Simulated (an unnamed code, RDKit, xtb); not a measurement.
# [C5H8FO2]+: which of the isomers drawn lies lowest?, part 2 of 2

Which of a sample of isomers of [C5H8FO2]+ (charge +1) is the most stable in the gas at 298.15 K, and what are its properties? The sample is small against all isomers, and the most stable one of this formula need not be in it.

xtb, the unnamed code and PySCF; isolated molecules.

## 10. c932a at MP2/def2-TZVPP

The input, input.yaml:

```yaml
crystal:
  periodic: [false, false, false]
  atoms:
    - symbol: C
      position_ang: [-0.347824, -2.424625, -1.680840]
    - symbol: C
      position_ang: [-0.024773, -1.032897, -1.339264]
    - symbol: C
      position_ang: [-0.024864, 1.212888, -1.418045]
    - symbol: C
      position_ang: [1.066287, 0.759458, -0.430938]
    - symbol: C
      position_ang: [1.081486, 1.330858, 0.954416]
    - symbol: F
      position_ang: [2.280528, 0.822803, -1.019545]
    - symbol: O
      position_ang: [-0.502481, -0.035466, -2.015310]
    - symbol: O
      position_ang: [0.765598, -0.725454, -0.363582]
    - symbol: H
      position_ang: [-1.252891, -2.474836, -2.311197]
    - symbol: H
      position_ang: [-0.453733, -3.025733, -0.757043]
    - symbol: H
      position_ang: [0.513164, -2.847159, -2.246310]
    - symbol: H
      position_ang: [-0.894670, 1.698141, -0.936515]
    - symbol: H
      position_ang: [0.384420, 1.845171, -2.227211]
    - symbol: H
      position_ang: [0.110447, 1.184164, 1.462362]
    - symbol: H
      position_ang: [1.887043, 0.850849, 1.541407]
    - symbol: H
      position_ang: [1.295662, 2.416089, 0.890555]
basis:
  gaussian:
    orbitals: def2-TZVPP
total_charge: 1
correlation:
  method: mp2
  frozen_orbitals: {F: 1, H: 0, C: 1, O: 1}
```

Command:

```
$ dft run input.yaml --threads 4 --pin off --max-ram 7830MiB --events-out events.jsonl --progress --plain --runs-dir runs
```

The program printed:

```text
Warning: RAYON_NUM_THREADS=4 ignored (pool sized by the plan → 4); use --threads N
Functional definition: HF
  name "HF"
  exchange = exact_x
  correlation = 0
2207 factors; integrals over basis functions are off by at most 1.1e-3 eV
mean field evaluation 1: about -12050.8085 eV, gradient 5.5e1 eV
mean field evaluation 2: about -12051.2656 eV, gradient 5.5e1 eV
mean field evaluation 4: about -12057.6091 eV, gradient 6.0e0 eV
mean field evaluation 8: about -12057.7202 eV, gradient 3.4e-1 eV
mean field -12057.72061231 eV, -443.1130594858 hartree, gradient 7.3e-6 eV, S^2 0.000000; 0 other end points of the search recorded, 0 dependent functions left out
8 core orbitals not correlated: weight in the atoms' cores, before any rotation towards them, 1.000 or more for the frozen orbitals, at most 0.000 for the correlated occupied ones
reference -12057.72061231 eV, -443.1130594858 hartree; 23, 23 occupied and 329, 329 virtual orbitals, 2207 factors
second order -41.19992128 eV of doubles, -0.00000000 eV of singles
Total energy: -12098.92053359 eV, -444.6271286665 hartree
```

Wall time 8.4 s (4 threads of Arm Neoverse V2, shared host); peak memory 1.4 GiB.

## 11. c657c at CCSD(T)/def2-SVP

The input, input.yaml:

```yaml
crystal:
  periodic: [false, false, false]
  atoms:
    - {symbol: C, position_ang: [1.677537, 0.726071, 0.045626]}
    - {symbol: C, position_ang: [1.040130, -0.126652, 1.161249]}
    - {symbol: C, position_ang: [-0.417347, 0.119650, 1.207328]}
    - {symbol: C, position_ang: [-2.375768, 1.243719, 1.304833]}
    - {symbol: C, position_ang: [-2.640987, -0.257818, 1.078218]}
    - {symbol: F, position_ang: [0.956446, 0.516823, -1.112613]}
    - {symbol: O, position_ang: [-0.903926, 1.300321, 1.407895]}
    - {symbol: O, position_ang: [-1.277310, -0.820619, 1.006000]}
    - {symbol: H, position_ang: [1.647031, 1.805422, 0.307094]}
    - {symbol: H, position_ang: [2.732352, 0.411285, -0.097006]}
    - {symbol: H, position_ang: [1.478594, 0.151350, 2.144519]}
    - {symbol: H, position_ang: [1.198388, -1.207807, 0.989636]}
    - {symbol: H, position_ang: [-2.658428, 1.895082, 0.456884]}
    - {symbol: H, position_ang: [-2.782178, 1.649242, 2.249521]}
    - {symbol: H, position_ang: [-3.153053, -0.770477, 1.913849]}
    - {symbol: H, position_ang: [-3.137270, -0.500937, 0.120760]}
basis:
  gaussian: {orbitals: def2-SVP}
total_charge: 1
correlation: {method: ccsd_t, frozen_orbitals: {F: 1, H: 0, C: 1, O: 1}}
```

Command:

```
$ dft run input.yaml --threads 4 --pin off --max-ram 7830MiB --events-out events.jsonl --progress --plain --runs-dir runs
```

The program printed (excerpt; [...] marks lines left out):

```text
Warning: RAYON_NUM_THREADS=4 ignored (pool sized by the plan → 4); use --threads N
[... 2 set-up lines as earlier in the session ...]
[...]
1538 factors; integrals over basis functions are off by at most 1.2e-3 eV
[...]
mean field -12042.97895804 eV, -442.5713136836 hartree, gradient 1.5e-6 eV, S^2 0.000000; 0 other end points of the search recorded, 0 dependent functions left out
8 core orbitals not correlated: weight in the atoms' cores, before any rotation towards them, 1.000 or more for the frozen orbitals, at most 0.000 for the correlated occupied ones
reference -12042.97895804 eV, -442.5713136836 hartree; 23, 23 occupied and 121, 121 virtual orbitals, 1538 factors
second order -32.80022433 eV of doubles, -0.00000000 eV of singles
cycle   1  -33.35237791 eV  change   -5.5e-1 eV  update   1.4e-1
[...]
cycle  10  -34.45313043 eV  change   -2.8e-5 eV  update   1.5e-5
perturbative correction -1.05269128 eV, -0.0386856908 hartree
Total energy: -12078.48477974 eV, -443.8761285644 hartree
```

Run time: 46 s. Hardware: 4 threads of Arm Neoverse V2, shared host; peak memory 1.6 GiB.

## 12. The ranking

Energies in kcal/mol from c932a; G adds the thermal terms to the CCSD(T)/def2-SVP + MP2/def2-TZVPP - MP2/def2-SVP energy. The columns left of the relaxed level are at the tight-binding geometries.

```
label                SMILES     spin  GFN2-xTB  HF/STO-3G  r2SCAN-D4/def2-SVP  PBE-D3(BJ)/def2-SVP  HF/def2-SVP  MP2/def2-SVP  CCSD(T)/def2-SVP + MP2/def2-TZVPP - MP2/def2-SVP     G  share at equilibrium     T1
c932a  C[C+]1OC[C@](C)(F)O1  singlet       0.0        0.0                 0.0                  0.0          0.0           0.0                                               0.0   0.0               100.0 %  0.015
c657c         FCC[C+]1OCCO1  singlet       7.5       11.5                15.5                 14.9         10.0          12.9                                              11.8  13.1               < 0.1 %  0.015
c314c  C[O+]1CC[C@H](F)C1=O  singlet      37.9       28.2                38.3                 34.7         36.8          29.6                                              33.9  34.5               < 0.1 %  0.014
```

Lowest found: c932a, `C[C+]1OC[C@](C)(F)O1`, a singlet. Bond lengths: C1–C2 1.469 Å, C3–C4 1.540 Å, C4–C5 1.499 Å, C4–F6 1.351 Å, C2–O7 1.296 Å, C3–O7 1.464 Å, C2–O8 1.293 Å, C4–O8 1.517 Å, C1–H9 1.104 Å, C1–H10 1.107 Å, C1–H11 1.113 Å, C3–H12 1.106 Å, C3–H13 1.105 Å, C5–H14 1.106 Å, C5–H15 1.106 Å, C5–H16 1.108 Å. Some angles: C1–C2–O7 121.8°, C1–C2–O8 122.4°, O7–C2–O8 115.8°, C3–C4–C5 119.2°, C3–C4–F6 110.1°, C3–C4–O8 100.2°, C5–C4–F6 112.1°, C5–C4–O8 109.5°, F6–C4–O8 104.1°, C4–C3–O7 104.0°.

```xyz
16

C    -0.3478   -2.4246   -1.6808
C    -0.0248   -1.0329   -1.3393
C    -0.0249    1.2129   -1.4180
C     1.0663    0.7595   -0.4309
C     1.0815    1.3309    0.9544
F     2.2805    0.8228   -1.0195
O    -0.5025   -0.0355   -2.0153
O     0.7656   -0.7255   -0.3636
H    -1.2529   -2.4748   -2.3112
H    -0.4537   -3.0257   -0.7570
H     0.5132   -2.8472   -2.2463
H    -0.8947    1.6981   -0.9365
H     0.3844    1.8452   -2.2272
H     0.1104    1.1842    1.4624
H     1.8870    0.8508    1.5414
H     1.2957    2.4161    0.8906
```

## 13. Outcome

The summary covers parts 1 to 2.

```
                                 quantity                                                                   value
                   lowest structure found                                           C[C+]1OC[C@](C)(F)O1, singlet
                            next finalist                       FCC[C+]1OCCO1, singlet, 13.1 kcal/mol higher in G
share at equilibrium, among the finalists                                                                 100.0 %
                                   funnel  10 starts, 9 minima at GFN2-xTB, 6 screening runs, 3 relaxed, 3 ranked
```

In words: The lowest structure found is `C[C+]1OC[C@](C)(F)O1`. Among the finalists first place is clear (13.1 kcal/mol); structures outside the list aren't covered. GFN2-xTB, HF/STO-3G, r2SCAN-D4/def2-SVP, PBE-D3(BJ)/def2-SVP, HF/def2-SVP and MP2/def2-SVP already put its bonding pattern lowest among the structures in one piece. One minimum inside the window was never screened. The search is not exhaustive (a finite list of starts, one conformer a finalist), so a lower isomer can't be ruled out. Only 4 drawn patterns were tried, so whole families of isomers are missing, and the result ranks this sample alone.
